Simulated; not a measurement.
# KLuS2: the cost of one run

Method: DFT PBE, scalar-relativistic, plane waves, PAW.

73 further runs of the same task are left out: 73 set aside as unsound or not needed.

### 1 The starting structure

The structure is trigonal, space group R-3m (No. 166). Conventional cell: a = 3.974 Å, b = 3.974 Å, c = 22.049 Å, α = 90.00°, β = 90.00°, γ = 120.00°. K (site symmetry -3m) is surrounded by 6 S at 3.19 Å. Around Lu (site symmetry -3m) lie 6 S at 2.72 Å. S (site symmetry 3m) is surrounded by 3 Lu at 2.72 Å and 3 K at 3.19 Å.

As a file:

```cif
data_structure
_symmetry_space_group_name_H-M 'R-3m:H'
_symmetry_Int_Tables_number 166
_cell_length_a 3.9738
_cell_length_b 3.9738
_cell_length_c 22.0494
_cell_angle_alpha 90.000
_cell_angle_beta 90.000
_cell_angle_gamma 120.000
_cell_volume 301.54
loop_
_atom_site_label
_atom_site_type_symbol
_atom_site_symmetry_multiplicity
_atom_site_Wyckoff_symbol
_atom_site_fract_x
_atom_site_fract_y
_atom_site_fract_z
_atom_site_occupancy
K1 K 3 b 0.66667 0.33333 0.83333 1
Lu1 Lu 3 a 0.00000 0.00000 0.00000 1
S1 S 6 c 0.33333 0.66667 0.93378 1
```

It is the result of an earlier relaxation at this level (volume 25.13 Å³/atom; gap on the mesh: 2.38 eV).

### 2 What is varied

The energy is mapped over volume and the cell's shape.

- volume per atom: 11 values from 21.11 to 29.15 Å³
- c/a of the conventional cell: 11 values from 5.121 to 6.012

Nothing else is relaxed (fractional coordinates fixed). Energies count from the relaxed crystal. Points are written as (first, second).

### 3 Point (21.11 Å³, 5.549)

Contents of input.yaml:

```yaml
crystal:
  lattice:
    - [1.8747341309, 1.0823782551, 6.9348501571]
    - [-1.8747341309, 1.0823782551, 6.9348501571]
    - [0.0, -2.1647565102, 6.9348501571]
  atoms:
    - { symbol: K, position: [0.5, 0.5, 0.5] }
    - { symbol: Lu, position: [0.0, 0.0, 0.0] }
    - { symbol: S, position: [0.2671108574, 0.2671108574, 0.2671108574] }
    - { symbol: S, position: [0.7328891426, 0.7328891426, 0.7328891426] }
basis:
  ecutwfc: 420
kpoints:
  mp_grid: { grid: [9, 9, 9] }
hamiltonian:
  xc: pbe
scf:
  occupations: { method: gaussian, width: 0.05 }
output:
  forces: true
  stress: true
  eigenvalues: true
```

Launch:

```console
$ dft run input.yaml --threads 4 --pin off --max-ram 10240MiB --backend cpu --events-out ev --progress --plain --runs-dir out
```

**Question.** How long does this run take on 4 threads of Intel Xeon Platinum 8488C (Sapphire Rapids), shared host, and how much memory does it need?

About 2.2 s, with a peak of 0.55 GiB.
